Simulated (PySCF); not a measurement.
# OsO4 (osmium tetroxide): levels of theory compared

Aim: a comparison of 6 runs (B2PLYP/def2-SVP, B3LYP/def2-SVP, CAM-B3LYP/def2-SVP, M06-L/def2-SVP, PBE0/def2-SVP, SVWN5/def2-SVP) of OsO4 (osmium tetroxide). Input form: a Python script.

The results are computed with PySCF 2.14.0.

### Step 1. Starting point

OsO4: 5 atoms, total charge 0, spin state singlet. As SMILES, `[O]=[Os](=[O])(=[O])=[O]`. One bond was lengthened or shortened from a relaxed shape.

Bond lengths: O1–Os2 2.429 Å, Os2–O3 1.620 Å, Os2–O4 1.620 Å, Os2–O5 1.620 Å. Angles: O1–Os2–O3 109.5°, O1–Os2–O4 109.5°, O1–Os2–O5 109.5°, O3–Os2–O4 109.5°, O3–Os2–O5 109.5°, O4–Os2–O5 109.5°.

### Step 2. A single-point energy at B2PLYP/def2-SVP (core potential) (run 1)

Contents of run.py:

```python
from pyscf import gto, dft, mp

mol = gto.M(
    atom='''
O       -1.281595      -0.194156       2.054675
Os       0.000040       0.000030       0.000000
O        1.371890      -0.849850       0.137080
O       -0.871690      -0.577930      -1.236590
O        0.354150       1.557180      -0.270300
''',
    ecp={'Os': 'def2-svp'},
    basis='def2-svp',
    max_memory=1860,
    verbose=4,
)

ks = dft.RKS(mol, xc='0.53*HF + 0.47*B88, 0.73*LYP')
ks.conv_tol = 1e-10
ks.grids.level = 5
ks.kernel()
if not ks.converged:
    ks = ks.newton().run(ks.mo_coeff, ks.mo_occ)

pt = mp.MP2(ks, frozen=4).run()
etot = ks.e_tot + 0.27 * pt.e_corr
print('PT2 part  %.8f' % (0.27 * pt.e_corr))
print(f'total energy: {etot:.8f} hartree')
```

The run is started by

```console
$ OMP_NUM_THREADS=1 python run.py
```

Standard output:

```text
PySCF version 2.14.0

[... 89 lines left out ...]
converged SCF energy = -390.283872264153
[... 1 line left out ...]
******** <class 'pyscf.mp.mp2.RMP2'> ********
nocc = 20, nmo = 84
frozen orbitals 4
E(RMP2) = -392.004418992479  E_corr = -1.7205467283266
E(SCS-RMP2) = -391.880312309038  E_corr = -1.59644004488518
E_corr(same-spin) = -0.540249264353934
E_corr(oppo-spin) = -1.18029746397267
PT2 part  -0.46454762
total energy: -390.74841988 hartree
```

Wall time 22 s (1 thread of Intel Xeon at 2.70GHz, shared host); peak memory 0.45 GiB.

### Step 3. The energy at B3LYP/def2-SVP (core potential) (run 2)

Contents of mol.xyz:

```xyz
5
O4Os
O     -1.281595    -0.194156     2.054675
Os     0.000040     0.000030     0.000000
O      1.371890    -0.849850     0.137080
O     -0.871690    -0.577930    -1.236590
O      0.354150     1.557180    -0.270300
```

Contents of job.py:

```python
from pyscf import gto, dft

mol = gto.M(
    atom='mol.xyz',
    max_memory=1860,
    basis='def2-svp',
    charge=0,
    ecp={'Os': 'def2-svp'},
    verbose=4,
)

mf = dft.RKS(mol, xc='b3lyp')
mf.conv_tol = 1e-10
mf.grids.level = 5
mf.kernel()
if not mf.converged:
    mf = mf.newton().run(mf.mo_coeff, mf.mo_occ)

e_final = mf.e_tot
print('E = %.10f Eh' % e_final)
```

The run is started by

```console
$ OMP_NUM_THREADS=1 python job.py
```

Standard output:

```text
PySCF version 2.14.0

[... 87 lines left out ...]
converged SCF energy = -391.186908205957
E = -391.1869082060 Eh
```

Run time: 31 s. Hardware: 1 thread of Intel Xeon at 2.70GHz, shared host; peak memory 0.45 GiB.

Runs 3 to 4 aren't shown in full; the table further down has their settings and results.

### Step 4. A single-point energy at PBE0/def2-SVP (core potential) (run 5)

Contents of input.py:

```python
from pyscf import gto, dft

mol = gto.Mole()
mol.atom = '''
O   -1.281595  -0.194156   2.054675
Os   0.000040   0.000030   0.000000
O    1.371890  -0.849850   0.137080
O   -0.871690  -0.577930  -1.236590
O    0.354150   1.557180  -0.270300
'''
mol.spin = 0
mol.verbose = 3
mol.basis = 'def2-svp'
mol.max_memory = 1860
mol.ecp = {'Os': 'def2-svp'}
mol.build()

ks = dft.RKS(mol)
ks.xc = 'pbe0'
ks.grids.level = 5
ks.conv_tol = 1e-10
ks.kernel()
if not ks.converged:
    ks = ks.newton().run(ks.mo_coeff, ks.mo_occ)

e_tot = ks.e_tot
print('E = %.10f Eh' % e_tot)
```

The run is started by

```console
$ OMP_NUM_THREADS=1 python input.py
```

Standard output:

```text
converged SCF energy = -390.820786505419
E = -390.8207865054 Eh
```

It took 32 s on 1 thread of Intel Xeon at 2.70GHz, shared host; peak memory 0.45 GiB.

### Step 5. The energy at SVWN5/def2-SVP (core potential) (run 6)

Contents of calc.py:

```python
from pyscf import gto, dft

mol = gto.Mole()
mol.atom = '''
O       -1.281595      -0.194156       2.054675
Os       0.000040       0.000030       0.000000
O        1.371890      -0.849850       0.137080
O       -0.871690      -0.577930      -1.236590
O        0.354150       1.557180      -0.270300
'''
mol.max_memory = 1860
mol.verbose = 3
mol.charge = 0
mol.basis = 'def2-svp'
mol.ecp = {'Os': 'def2-svp'}
mol.build()

calc0 = dft.RKS(mol)
calc0.xc = 'svwn'
calc0.conv_tol = 1e-10
calc0.grids.level = 5
calc0.kernel()
if not calc0.converged:
    calc0 = calc0.newton().run(calc0.mo_coeff, calc0.mo_occ)

energy = calc0.e_tot
print(f'total energy: {energy:.8f} hartree')
```

The run is started by

```console
$ OMP_NUM_THREADS=1 python calc.py
```

Standard output:

```text
converged SCF energy = -389.005741412049
total energy: -389.00574141 hartree
```

Run time: 16 s. Hardware: 1 thread of Intel Xeon at 2.70GHz, shared host; peak memory 0.29 GiB.

### Step 6. Overview of the runs

```csv
run,level,frozen core orbitals,energy (Eh),dipole moment (D),HOMO energy (eV),LUMO energy (eV),wall time
1,B2PLYP/def2-SVP (core potential),4,-390.748420,2.14,-10.21,-3.52,22 s
2,B3LYP/def2-SVP (core potential),–,-391.186908,2.55,-7.81,-4.94,31 s
3,CAM-B3LYP/def2-SVP (core potential),–,-390.978578,2.68,-9.49,-3.69,45 s
4,M06-L/def2-SVP (core potential),–,-391.211765,2.42,-6.94,-5.40,54 s
5,PBE0/def2-SVP (core potential),–,-390.820787,2.64,-8.09,-4.82,32 s
6,SVWN5/def2-SVP (core potential),–,-389.005741,2.24,-6.88,-5.50,16 s
```

### Step 7. What came out

| quantity | value |
| --- | --- |
| run 6: total energy | -389.00574 Eh |
| run 6: dipole moment | 2.24 D |
| run 6: HOMO energy | -6.88 eV |
| run 6: LUMO energy | -5.50 eV |
| run 6: HOMO–LUMO gap | 1.38 eV |

**Reading.** The dipole moment (its size) runs from 2.14 D (B2PLYP/def2-SVP) to 2.68 D (CAM-B3LYP/def2-SVP). A double hybrid's value is that of its SCF part. The HOMO–LUMO gap runs from 1.38 eV (SVWN5/def2-SVP) to 6.68 eV (B2PLYP/def2-SVP). Totals of different functionals can't be ranked against each other. All runs together took 3.3 min, the longest 54 s.
